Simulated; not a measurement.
# Hg3Os: a trial structure relaxed, part 2 of 4

Where does Hg3Os go from the start given, ReO3 type (Pm-3m, No. 221)?

DFT PBE, scalar-relativistic, plane waves, PAW. The steps go on from the part before.

## (3) A loose first relaxation

The input, input.yaml:

```yaml
crystal:
  lattice:
    - [4.8178154963, 0.0, 0.0]
    - [0.0, 4.8178154963, 0.0]
    - [0.0, 0.0, 4.8178154963]
  atoms:
    - { symbol: Hg, position: [0.5, 0.0, 0.0] }
    - { symbol: Hg, position: [0.0, 0.5, 0.0] }
    - { symbol: Hg, position: [0.0, 0.0, 0.5] }
    - { symbol: Os, position: [0.0, 0.0, 0.0] }
basis:
  ecutwfc: 420
kpoints:
  mp_grid: { grid: [4, 4, 4] }
hamiltonian:
  xc: pbe
scf:
  occupations: { method: gaussian, width: 0.1 }
  lower_state_search: "off"
output:
  forces: true
  stress: true
  eigenvalues: true
relax:
  adjacent_minimum: "off"
  f_tol: 0.04
  max_steps: 70
  cell: { stress_tol: 0.4 }
```

On the command line:

```console
dft run input.yaml --threads 1 --pin off --max-ram 2560MiB --backend cpu --events-out ev --progress --plain --runs-dir out
```

What it wrote:

```text
Warning: RAYON_NUM_THREADS=1 ignored (pool sized by the plan → 1); use --threads N
Engine: dft, x86_64-unknown-linux-gnu
Pseudopotentials: kind: paw
Pseudopotential: Hg, paw, valence charge 20, recommended cutoff 420 eV (normal), Hg.paw
Pseudopotential: Os, paw, valence charge 16, recommended cutoff 420 eV (normal), Os.paw
Functional definition: PBE
  parameter kappa = 0.804
  parameter beta = 0.06672455060314922
  exchange = pbe_x(kappa = kappa, mu = beta*pi^2/3)
  correlation = pbe_c(beta = beta)
Crystal: 4 atoms, lattice volume = 111.828 Å³
Basis set: ecut = 420 eV, 2109 PW (Γ), exchange–correlation on 72×72×72 points (8 copies of the dense FFT grid, shifted against one another)
Bands: 46, of which v1, the nominal top of the filled ones, is band 38 counted from 1 (37 counted from 0)
Symmetry: 48 space group operations
Space group: Pm-3m (ITA 221), of the structure as read, at distance tolerance 4.8e-5 Å
k-points: 10 of 64
Non-local potential: Hg, projectors of the file, l = 0: 3, l = 1: 2, l = 2: 2, l = 3: 1
Non-local potential: Os, projectors of the file, l = 0: 3, l = 1: 2, l = 2: 2, l = 3: 1
PAW form: soft (Blöchl's): semilocal exchange-correlation on the pseudo side does not see the compensation charge
PAW one-centre angular grid: Hg, 590 points (default); XC on 64 Gauss nodes
PAW one-centre angular grid: Os, 590 points (default); XC on 64 Gauss nodes
Initial density: superposition of atomic densities (neutral atoms: chi_scale 0, normalization atom), corrected by the library's trained network
Initial wavefunctions: pseudopotential atomic-orbital guess
Functional: x = pbe(κ = 0.804, μ = 0.2195149727645171), c = pbe(β = 0.06672455060314922)
SCF iter   1: F=—  HF=-52819.245624 eV  |F-HF|=—  |Δ(HF+E_count)|=         —  Δρ=1.17e-2  dr2=3.03e-1  ethr=1.77e-3  ⟨swp⟩=6.5  Hψ=1712  notcnv=0  defer=6
preconditioner: auto → LDOS  [insulator: Δε(μ)=0.136 eV  Ē_g=10.291 eV  σ=0.100 eV  W_gap=0.66  n_scr=26 (ndim 8)  ℏωp=23.3 eV  f_vac=0.235  D(μ)=3.80/eV (n_scr^D=26)  ε∞_Penn≈6.1  β→1.0]
SCF iter   2: F=—  HF=-52819.203117 eV  |F-HF|=—  |Δ(HF+E_count)|=   4.25e-2  Δρ=3.12e-3  dr2=9.76e-3  ethr=3.99e-4  ⟨swp⟩=2.0  Hψ=605  notcnv=0  defer=25
SCF iter   3: F=—  HF=-52819.204174 eV  |F-HF|=—  |Δ(HF+E_count)|=   1.06e-3  Δρ=1.84e-3  dr2=4.93e-3  ethr=1.28e-5  ⟨swp⟩=2.2  Hψ=733  notcnv=0  defer=25
SCF iter   4: F=—  HF=-52819.203452 eV  |F-HF|=—  |Δ(HF+E_count)|=   7.22e-4  Δρ=6.63e-4  dr2=4.45e-4  ethr=6.49e-6  ⟨swp⟩=2.1  Hψ=679  notcnv=0  defer=25
SCF iter   5: F=—  HF=-52819.203304 eV  |F-HF|=—  |Δ(HF+E_count)|=   1.48e-4  Δρ=6.59e-5  dr2=2.31e-6  ethr=5.85e-7  ⟨swp⟩=2.0  Hψ=729  notcnv=0  defer=25
SCF iter   6: F=—  HF=-52819.203324 eV  |F-HF|=—  |Δ(HF+E_count)|=   1.99e-5  Δρ=1.25e-5  dr2=1.31e-7  ethr=3.04e-9  ⟨swp⟩=2.0  Hψ=706  notcnv=0  defer=25
SCF iter   7: F=-52819.203324 eV  HF=-52819.203324 eV  |F-HF|=9.97e-10  |Δ(HF+E_count)|=   1.11e-7  Δρ=2.91e-6  dr2=9.19e-9  ethr=1.32e-10  ⟨swp⟩=9.8  Hψ=1877  notcnv=0
SCF 1 converged in 7 iterations: F = -52819.203324 eV  dr2 = 9.19e-9
relax step   1: F+E_penalty+E_count = -52819.20332371 eV  Δ(F+E_penalty+E_count) = +0.000e0 eV  max|allowed force component| = 3.931e-29 eV/Å  Δτ_max = 0.0000 Å  P = +24.390 GPa  Ω = 111.828 Å³  (7 SCF iters, dr2 threshold 1.00e-7 eV, accepted)
Crystal: 4 atoms, lattice volume = 128.993 Å³
Basis set: ecut = 420 eV, 2517 PW (Γ), exchange–correlation on 72×72×72 points (8 copies of the dense FFT grid, shifted against one another)
Initial density: handed on by an earlier stage of this run
Initial wavefunctions: those handed on with the density
iter 1 solved again at ethr=7.17e-4 eV; its pass at ethr=3.10e-3 eV (dr2=5.45e-1 eV) is discarded
SCF iter   1: F=—  HF=-52820.907138 eV  |F-HF|=—  |Δ(HF+E_count)|=         —  Δρ=1.28e-2  dr2=5.45e-1  ethr=7.17e-4  ⟨swp⟩=1.6  Hψ=2212  notcnv=0
preconditioner: auto → LDOS  [metal: Δε(μ)=0.070 eV  Ē_g=9.598 eV  σ=0.100 eV  W_gap=0.38  n_scr=32 (ndim 8)  ℏωp=21.7 eV  f_vac=0.274  D(μ)=6.10/eV (n_scr^D=56)  β→1.0]
SCF iter   2: F=—  HF=-52820.833686 eV  |F-HF|=—  |Δ(HF+E_count)|=   7.35e-2  Δρ=5.40e-3  dr2=7.18e-2  ethr=7.17e-4  ⟨swp⟩=2.0  Hψ=528  notcnv=0
SCF iter   3: F=—  HF=-52820.826017 eV  |F-HF|=—  |Δ(HF+E_count)|=   7.67e-3  Δρ=1.76e-3  dr2=7.54e-3  ethr=9.45e-5  ⟨swp⟩=1.6  Hψ=543  notcnv=0  defer=2
SCF iter   4: F=—  HF=-52820.825594 eV  |F-HF|=—  |Δ(HF+E_count)|=   4.23e-4  Δρ=6.04e-4  dr2=4.29e-4  ethr=9.92e-6  ⟨swp⟩=1.9  Hψ=516  notcnv=0  defer=2
SCF iter   5: F=—  HF=-52820.825476 eV  |F-HF|=—  |Δ(HF+E_count)|=   1.18e-4  Δρ=1.43e-4  dr2=2.09e-5  ethr=5.65e-7  ⟨swp⟩=2.5  Hψ=780  notcnv=0  defer=2
SCF iter   6: F=—  HF=-52820.825471 eV  |F-HF|=—  |Δ(HF+E_count)|=   4.90e-6  Δρ=2.29e-5  dr2=7.70e-7  ethr=2.75e-8  ⟨swp⟩=2.4  Hψ=807  notcnv=0  defer=2
SCF iter   7: F=-52820.825471 eV  HF=-52820.825471 eV  |F-HF|=1.75e-8  |Δ(HF+E_count)|=   7.16e-8  Δρ=4.32e-6  dr2=2.01e-8  ethr=5.26e-10  ⟨swp⟩=8.4  Hψ=1842  notcnv=0
SCF 2 converged in 7 iterations: F = -52820.825471 eV  dr2 = 2.01e-8
relax step   2: F+E_penalty+E_count = -52820.82547104 eV  Δ(F+E_penalty+E_count) = -1.622e0 eV  max|allowed force component| = 1.657e-29 eV/Å  Δτ_max = 0.0000 Å  P = +8.037 GPa  Ω = 128.993 Å³  energy of the carried Pulay correction = -4.948e-3 eV  (7 SCF iters, dr2 threshold 4.00e-7 eV, accepted)
Crystal: 4 atoms, lattice volume = 139.490 Å³
Basis set: ecut = 420 eV, 2777 PW (Γ), exchange–correlation on 72×72×72 points (8 copies of the dense FFT grid, shifted against one another)
iter 1 solved again at ethr=1.54e-4 eV; its pass at ethr=3.10e-3 eV (dr2=1.17e-1 eV) is discarded
SCF iter   1: F=—  HF=-52821.175196 eV  |F-HF|=—  |Δ(HF+E_count)|=         —  Δρ=5.65e-3  dr2=1.17e-1  ethr=1.54e-4  ⟨swp⟩=1.8  Hψ=1953  notcnv=0
preconditioner: auto → LDOS  [metal: Δε(μ)=0.094 eV  Ē_g=9.201 eV  σ=0.100 eV  W_gap=0.49  n_scr=32 (ndim 8)  ℏωp=20.9 eV  f_vac=0.291  D(μ)=7.41/eV (n_scr^D=80)  β→1.0]
SCF iter   2: F=—  HF=-52821.160101 eV  |F-HF|=—  |Δ(HF+E_count)|=   1.51e-2  Δρ=2.85e-3  dr2=2.41e-2  ethr=1.54e-4  ⟨swp⟩=1.1  Hψ=461  notcnv=0
SCF iter   3: F=—  HF=-52821.158054 eV  |F-HF|=—  |Δ(HF+E_count)|=   2.05e-3  Δρ=1.05e-3  dr2=1.95e-3  ethr=3.18e-5  ⟨swp⟩=1.8  Hψ=478  notcnv=0
SCF iter   4: F=—  HF=-52821.157726 eV  |F-HF|=—  |Δ(HF+E_count)|=   3.28e-4  Δρ=4.52e-4  dr2=2.63e-4  ethr=2.57e-6  ⟨swp⟩=2.9  Hψ=830  notcnv=0
SCF iter   5: F=—  HF=-52821.157632 eV  |F-HF|=—  |Δ(HF+E_count)|=   9.43e-5  Δρ=5.22e-5  dr2=3.94e-6  ethr=3.46e-7  ⟨swp⟩=2.2  Hψ=744  notcnv=0
SCF iter   6: F=-52821.157633 eV  HF=-52821.157633 eV  |F-HF|=1.47e-7  |Δ(HF+E_count)|=   1.08e-6  Δρ=1.26e-5  dr2=3.10e-7  ethr=5.26e-10  ⟨swp⟩=6.6  Hψ=1830  notcnv=0
SCF 3 converged in 6 iterations: F = -52821.157633 eV  dr2 = 3.10e-7
relax step   3: F+E_penalty+E_count = -52821.15763270 eV  Δ(F+E_penalty+E_count) = -3.322e-1 eV  max|allowed force component| = 7.626e-30 eV/Å  Δτ_max = 0.0000 Å  P = +2.566 GPa  Ω = 139.490 Å³  energy of the carried Pulay correction = -7.643e-3 eV  (6 SCF iters, dr2 threshold 4.00e-7 eV, accepted)
Crystal: 4 atoms, lattice volume = 145.848 Å³
Basis set: ecut = 420 eV, 2897 PW (Γ), exchange–correlation on 72×72×72 points (8 copies of the dense FFT grid, shifted against one another)
iter 1 solved again at ethr=4.24e-5 eV; its pass at ethr=3.10e-3 eV (dr2=3.22e-2 eV) is discarded
SCF iter   1: F=—  HF=-52821.213360 eV  |F-HF|=—  |Δ(HF+E_count)|=         —  Δρ=2.90e-3  dr2=3.24e-2  ethr=4.24e-5  ⟨swp⟩=1.1  Hψ=1918  notcnv=0
preconditioner: auto → LDOS  [insulator: Δε(μ)=0.101 eV  Ē_g=8.992 eV  σ=0.100 eV  W_gap=0.52  n_scr=32 (ndim 8)  ℏωp=20.4 eV  f_vac=0.305  D(μ)=8.15/eV (n_scr^D=80)  ε∞_Penn≈6.1  β→1.0]
SCF iter   2: F=—  HF=-52821.209275 eV  |F-HF|=—  |Δ(HF+E_count)|=   4.08e-3  Δρ=1.56e-3  dr2=7.71e-3  ethr=4.24e-5  ⟨swp⟩=1.0  Hψ=460  notcnv=0
SCF iter   3: F=—  HF=-52821.208783 eV  |F-HF|=—  |Δ(HF+E_count)|=   4.92e-4  Δρ=7.41e-4  dr2=9.10e-4  ethr=1.02e-5  ⟨swp⟩=1.8  Hψ=478  notcnv=0
SCF iter   4: F=—  HF=-52821.208569 eV  |F-HF|=—  |Δ(HF+E_count)|=   2.14e-4  Δρ=2.60e-4  dr2=1.03e-4  ethr=1.20e-6  ⟨swp⟩=2.2  Hψ=782  notcnv=0
SCF iter   5: F=—  HF=-52821.208502 eV  |F-HF|=—  |Δ(HF+E_count)|=   6.70e-5  Δρ=2.88e-5  dr2=1.30e-6  ethr=1.35e-7  ⟨swp⟩=2.3  Hψ=690  notcnv=0
SCF iter   6: F=-52821.208502 eV  HF=-52821.208503 eV  |F-HF|=7.87e-8  |Δ(HF+E_count)|=   5.67e-7  Δρ=8.03e-6  dr2=1.39e-7  ethr=5.26e-10  ⟨swp⟩=5.9  Hψ=1774  notcnv=0
SCF 4 converged in 6 iterations: F = -52821.208502 eV  dr2 = 1.39e-7
relax step   4: F+E_penalty+E_count = -52821.20850249 eV  Δ(F+E_penalty+E_count) = -5.087e-2 eV  max|allowed force component| = 1.473e-29 eV/Å  Δτ_max = 0.0000 Å  P = +0.163 GPa  Ω = 145.848 Å³  energy of the carried Pulay correction = -9.170e-3 eV  (6 SCF iters, dr2 threshold 4.00e-7 eV, accepted)
Initial wavefunctions: pseudopotential atomic-orbital guess (no wavefunctions were taken with the density)
iter 1 solved again at ethr=4.27e-7 eV; its pass at ethr=3.10e-3 eV (dr2=3.24e-4 eV) is discarded
SCF iter   1: F=—  HF=-52821.187146 eV  |F-HF|=—  |Δ(HF+E_count)|=         —  Δρ=1.32e-3  dr2=2.02e-4  ethr=4.27e-7  ⟨swp⟩=3.0  Hψ=2790  notcnv=0
preconditioner: auto → LDOS  [metal: Δε(μ)=0.092 eV  Ē_g=8.940 eV  σ=0.100 eV  W_gap=0.48  n_scr=32 (ndim 8)  ℏωp=20.4 eV  f_vac=0.304  D(μ)=7.63/eV (n_scr^D=80)  β→1.0]
SCF iter   2: F=—  HF=-52821.227370 eV  |F-HF|=—  |Δ(HF+E_count)|=   4.02e-2  Δρ=1.72e-4  dr2=7.42e-5  ethr=2.65e-7  ⟨swp⟩=3.3  Hψ=884  notcnv=0
SCF iter   3: F=—  HF=-52821.227106 eV  |F-HF|=—  |Δ(HF+E_count)|=   2.64e-4  Δρ=8.31e-5  dr2=1.61e-5  ethr=9.77e-8  ⟨swp⟩=2.0  Hψ=658  notcnv=0
SCF iter   4: F=—  HF=-52821.227304 eV  |F-HF|=—  |Δ(HF+E_count)|=   1.98e-4  Δρ=5.16e-5  dr2=4.14e-6  ethr=2.12e-8  ⟨swp⟩=2.0  Hψ=649  notcnv=0
SCF iter   5: F=—  HF=-52821.227358 eV  |F-HF|=—  |Δ(HF+E_count)|=   5.34e-5  Δρ=5.22e-6  dr2=7.23e-8  ethr=5.45e-9  ⟨swp⟩=2.0  Hψ=677  notcnv=0
SCF iter   6: F=-52821.227358 eV  HF=-52821.227358 eV  |F-HF|=1.45e-9  |Δ(HF+E_count)|=   1.45e-7  Δρ=1.09e-6  dr2=1.11e-9  ethr=3.37e-12  ⟨swp⟩=4.3  Hψ=1972  notcnv=0
SCF 5 converged in 6 iterations: F = -52821.227358 eV  dr2 = 1.11e-9
relax step   5: F+E_penalty+E_count = -52821.22735789 eV  Δ(F+E_penalty+E_count) = -1.886e-2 eV  max|allowed force component| = 1.831e-29 eV/Å  Δτ_max = 0.0000 Å  P = +0.452 GPa  Ω = 145.848 Å³  stress off target by 4.52e-1 GPa  SCF on the basis re-selected at this cell (its energy is not comparable with the rows above)  (6 SCF iters)
basis re-selected at this cell: Δ(F+E_penalty+E_count) = -1.886e-2 eV, ΔP = +0.289 GPa vs the last step (what re-selecting the basis moved, of the pressure what is left beyond the Pulay correction that the steps carried, after the strain that the cell walked since its last selection, with what the two solves' SCF thresholds leave and, on support functions, any second-order correction that the steps lacked; it is no measure of the basis error at this ecutwfc). This SCF's stress stands 4.52e-1 GPa from its target on what of the cell is left free (relax.cell.stress_tol is 4.00e-1 GPa) and its largest allowed force component is 1.83e-29 eV/Å (relax.f_tol is 4.00e-2 eV/Å): not within both, so this SCF does not close the relaxation
Crystal: 4 atoms, lattice volume = 147.214 Å³
iter 1 solved again at ethr=1.86e-6 eV; its pass at ethr=3.10e-3 eV (dr2=1.42e-3 eV) is discarded
SCF iter   1: F=—  HF=-52821.229420 eV  |F-HF|=—  |Δ(HF+E_count)|=         —  Δρ=5.76e-4  dr2=1.27e-3  ethr=1.86e-6  ⟨swp⟩=2.1  Hψ=1920  notcnv=0
preconditioner: auto → LDOS  [metal: Δε(μ)=0.094 eV  Ē_g=8.931 eV  σ=0.100 eV  W_gap=0.49  n_scr=32 (ndim 8)  ℏωp=20.3 eV  f_vac=0.306  D(μ)=7.95/eV (n_scr^D=80)  β→1.0]
SCF iter   2: F=—  HF=-52821.229271 eV  |F-HF|=—  |Δ(HF+E_count)|=   1.49e-4  Δρ=3.33e-4  dr2=3.24e-4  ethr=1.67e-6  ⟨swp⟩=1.0  Hψ=460  notcnv=0
SCF iter   3: F=—  HF=-52821.229214 eV  |F-HF|=—  |Δ(HF+E_count)|=   5.64e-5  Δρ=2.65e-4  dr2=9.69e-5  ethr=4.26e-7  ⟨swp⟩=2.1  Hψ=690  notcnv=0
SCF iter   4: F=—  HF=-52821.229183 eV  |F-HF|=—  |Δ(HF+E_count)|=   3.13e-5  Δρ=4.94e-5  dr2=4.07e-6  ethr=1.27e-7  ⟨swp⟩=2.9  Hψ=968  notcnv=0
SCF iter   5: F=-52821.229184 eV  HF=-52821.229184 eV  |F-HF|=6.51e-9  |Δ(HF+E_count)|=   5.80e-7  Δρ=5.58e-6  dr2=5.55e-8  ethr=5.26e-10  ⟨swp⟩=3.2  Hψ=1608  notcnv=0
SCF 6 converged in 5 iterations: F = -52821.229184 eV  dr2 = 5.55e-8
relax step   6: F+E_penalty+E_count = -52821.22918377 eV  Δ(F+E_penalty+E_count) = -1.826e-3 eV  max|allowed force component| = 2.357e-29 eV/Å  Δτ_max = 0.0000 Å  P = +0.052 GPa  Ω = 147.214 Å³  energy of the carried Pulay correction = -3.073e-4 eV  (5 SCF iters, dr2 threshold 4.00e-7 eV, accepted)
iter 1 solved again at ethr=2.79e-7 eV; its pass at ethr=3.10e-3 eV (dr2=2.12e-4 eV) is discarded
SCF iter   1: F=—  HF=-52821.228450 eV  |F-HF|=—  |Δ(HF+E_count)|=         —  Δρ=9.84e-5  dr2=7.56e-7  ethr=2.79e-7  ⟨swp⟩=3.0  Hψ=2787  notcnv=0
preconditioner: auto → LDOS  [metal: Δε(μ)=0.092 eV  Ē_g=8.924 eV  σ=0.100 eV  W_gap=0.48  n_scr=32 (ndim 8)  ℏωp=20.3 eV  f_vac=0.306  D(μ)=7.84/eV (n_scr^D=80)  β→1.0]
SCF iter   2: F=—  HF=-52821.229504 eV  |F-HF|=—  |Δ(HF+E_count)|=   1.05e-3  Δρ=9.63e-6  dr2=3.12e-7  ethr=9.95e-10  ⟨swp⟩=4.1  Hψ=1094  notcnv=0
SCF iter   3: F=—  HF=-52821.229502 eV  |F-HF|=—  |Δ(HF+E_count)|=   2.45e-6  Δρ=5.24e-6  dr2=4.42e-8  ethr=4.11e-10  ⟨swp⟩=2.0  Hψ=628  notcnv=0
SCF iter   4: F=—  HF=-52821.229505 eV  |F-HF|=—  |Δ(HF+E_count)|=   3.12e-6  Δρ=3.17e-6  dr2=1.38e-8  ethr=5.81e-11  ⟨swp⟩=2.8  Hψ=719  notcnv=0
SCF iter   5: F=-52821.229505 eV  HF=-52821.229505 eV  |F-HF|=8.22e-9  |Δ(HF+E_count)|=   2.64e-8  Δρ=7.16e-7  dr2=1.46e-9  ethr=3.37e-12  ⟨swp⟩=3.9  Hψ=1933  notcnv=0
SCF 7 converged in 5 iterations: F = -52821.229505 eV  dr2 = 1.46e-9
relax step   7: F+E_penalty+E_count = -52821.22950519 eV  Δ(F+E_penalty+E_count) = -3.214e-4 eV  max|allowed force component| = 1.236e-29 eV/Å  Δτ_max = 0.0000 Å  P = +0.049 GPa  Ω = 147.214 Å³  stress off target by 4.88e-2 GPa  SCF on the basis re-selected at this cell (its energy is not comparable with the rows above)  (5 SCF iters)
basis re-selected at this cell: Δ(F+E_penalty+E_count) = -3.214e-4 eV, ΔP = -0.004 GPa vs the last step (what re-selecting the basis moved, of the pressure what is left beyond the Pulay correction that the steps carried, after the strain that the cell walked since its last selection, with what the two solves' SCF thresholds leave and, on support functions, any second-order correction that the steps lacked; it is no measure of the basis error at this ecutwfc). This SCF's stress stands 4.88e-2 GPa from its target on what of the cell is left free (relax.cell.stress_tol is 4.00e-1 GPa) and its largest allowed force component is 1.24e-29 eV/Å (relax.f_tol is 4.00e-2 eV/Å): within both
SCF converged after 5 iterations
Free energy (F): -52821.229505 eV
Harris-Foulkes:  -52821.229505 eV  (|F-HF|=8.22e-9)
Internal energy: -52821.190346 eV  (E = F + TS)
E sigma→0 (E₀):  -52821.209925 eV
Entropy (-TS):   -0.039159 eV (-9.790 meV/atom)
Fermi energy:    7.141558 eV
--- Per-component energies (eV) ---
  E_band       = -1915.468517
  E_kinetic    = 2377.393588
  E_local      = -13798.228094  (includes V_loc(G=0)·N_el)
  E_nonlocal   = 213.895873
  E_hartree    = 5948.391590
  E_xc         = -925.930179
  E_vxc        = -1067.660344  (∫ρ·V_xc dr)
  E_paw        = -38846.263672  (= ΣΔE_a)
  E_vpaw       = -1537.657883  (= ΣTr[D̂ρ^β])
  E_aug_tail   = 0.002730  (compensation charges beyond the density's cutoff)
  E_ewald      = -7790.452183
  E_smearing   = -0.039159  (= −TS)
  E_closure    = 0.000000  (closes the sum)
  Σ components = -52821.229505   (vs F -52821.229505, Δ=0.00e0)
--- Forces (eV/Å), atoms counted from 1 ---
  atom   1  Hg     0.00000000     0.00000000     0.00000000
  atom   2  Hg    -0.00000000    -0.00000000     0.00000000
  atom   3  Hg    -0.00000000     0.00000000     0.00000000
  atom   4  Os    -0.00000000    -0.00000000    -0.00000000
  max |Σ_I F_I| component: 4.52e-29 eV/Å
--- Stress (GPa, compression-positive) ---
        0.048819       0.000000      -0.000000
        0.000000       0.048819       0.000000
       -0.000000       0.000000       0.048819
  P = ⅓ Tr σ = 0.0488 GPa (0.488 kbar)
--- Band table (eV; the first three rows and the last of 10) ---
  k-point 0: bands = ["-106.9833", "-106.9832", "-106.9832", "-77.6582", "-55.5434", "-55.5434", "-55.5434", "-55.3645", "-55.3645", "-55.3645", "-55.3642", "-55.3642", "-55.3642", "-37.1496", "-37.1496", "-37.1496", "-0.7226", "0.1063", "0.1063", "0.3979", "0.3979", "0.3979", "1.1355", "1.1355", "1.3807", "1.3807", "1.3807", "1.4747", "1.4747", "1.4747", "1.6041", "1.7417", "4.5271", "4.5271", "7.4315", "7.4315", "7.4315", "8.1993", "8.1993", "8.1993", "10.8802", "10.8802", "12.2704", "13.2480", "13.2480", "13.2480"]
  k-point 1: bands = ["-106.9833", "-106.9832", "-106.9832", "-77.6582", "-55.5434", "-55.5434", "-55.5429", "-55.3645", "-55.3645", "-55.3645", "-55.3643", "-55.3643", "-55.3642", "-37.1531", "-37.1496", "-37.1496", "-0.5461", "0.1114", "0.3691", "0.4090", "0.5500", "0.5500", "1.1489", "1.2024", "1.3239", "1.3239", "1.3691", "1.3832", "1.3832", "1.4748", "1.5525", "1.9204", "4.1576", "4.5271", "6.7520", "7.0154", "7.0154", "7.4237", "8.7346", "8.7346", "10.9365", "11.2361", "12.4533", "13.0019", "13.0153", "13.0153"]
  k-point 2: bands = ["-106.9832", "-106.9832", "-106.9832", "-77.6582", "-55.5434", "-55.5434", "-55.5424", "-55.3645", "-55.3644", "-55.3644", "-55.3644", "-55.3644", "-55.3642", "-37.1566", "-37.1497", "-37.1497", "-0.4333", "0.1164", "0.4204", "0.8012", "0.8345", "0.8345", "1.0492", "1.0492", "1.1582", "1.3071", "1.3573", "1.3772", "1.3772", "1.4633", "1.4748", "2.2938", "3.5476", "4.5273", "5.6319", "6.7571", "6.7571", "7.4159", "9.1612", "9.1612", "11.0511", "11.1856", "11.8278", "12.5758", "12.5758", "12.5860"]
  k-point 9: bands = ["-106.9832", "-106.9832", "-106.9832", "-77.6583", "-55.5441", "-55.5415", "-55.5415", "-55.3655", "-55.3655", "-55.3655", "-55.3633", "-55.3633", "-55.3633", "-37.1568", "-37.1568", "-37.1568", "0.5716", "0.5716", "0.5716", "1.0375", "1.0375", "1.0375", "1.0441", "1.0441", "1.0441", "1.1290", "1.4521", "1.4521", "1.5252", "1.5252", "1.5252", "4.1429", "4.5885", "4.5885", "4.5885", "5.6707", "5.6707", "5.6707", "5.6813", "5.6813", "10.0754", "10.0754", "10.0754", "12.7890", "16.9179", "16.9179"]
--- Relaxed structure (5 steps of the walk, 5 accepted, 2 SCFs on fresh bases) ---
  F+E_penalty+E_count = -52821.22950519 eV   max|allowed force component| = 1.236e-29 eV/Å   (the final SCF, on the basis selected at the relaxed cell)
  cell:  # Å, volume = 147.2140 Å³
    - [5.280192146597158, 1.1555893131483635e-33, -4.493836536903549e-34]
    - [1.1555893131483635e-33, 5.280192146597158, 2.5679065925163143e-34]
    - [-4.493836536903549e-34, 2.5679065925163143e-34, 5.280192146597158]
  atoms:
    - { symbol: Hg, position: [0.5, -2.826206795243689e-38, -6.099726891187718e-39] }
    - { symbol: Hg, position: [-3.659836120753315e-39, 0.5, 6.913023799504148e-39] }
    - { symbol: Hg, position: [3.212522834527065e-38, 4.981443631513724e-38, 0.5] }
    - { symbol: Os, position: [-2.4805556011317834e-38, -6.303051120630216e-39, 5.286429984376601e-39] }
```

Run time: 23 s. Hardware: 1 thread of Intel Xeon Platinum 8375C at 2.90GHz (Ice Lake), shared host; peak memory 0.46 GiB.

Relaxation path:

| step | energy from step 1 (eV/cell) | largest force component (eV/Å) | pressure (GPa) | volume (Å³) |
| --- | --- | --- | --- | --- |
| 1 | 0.0000 | 0.0000 | 24.39 | 111.83 |
| 2 | -1.6221 | 0.0000 | 8.04 | 128.99 |
| 3 | -1.9543 | 0.0000 | 2.57 | 139.49 |
| 4 | -2.0052 | 0.0000 | 0.16 | 145.85 |
| 5 | -2.0240 | 0.0000 | 0.45 | 145.85 |
| 6 | -2.0259 | 0.0000 | 0.05 | 147.21 |
| 7 | -2.0262 | 0.0000 | 0.05 | 147.21 |

Step 1 is the start. Steps 5, 7 each repeat the geometry before them on a plane-wave basis chosen anew, so the energy can jump there without any move.

|  | before | after | change |
| --- | --- | --- | --- |
| a (Å) | 4.818 | 5.280 | +9.6 % |
| b (Å) | 4.818 | 5.280 | +9.6 % |
| c (Å) | 4.818 | 5.280 | +9.6 % |
| volume (Å³/atom) | 27.96 | 36.80 | +31.6 % |
| shortest distance (Å) | 2.409 | 2.640 | +9.6 % |
| space group (0.01 Å) | Pm-3m | Pm-3m | same |

Forces and stress were held to the start's 48 operations: a distortion of lower symmetry was not tested.

(Part 2 of 4 ends here.)
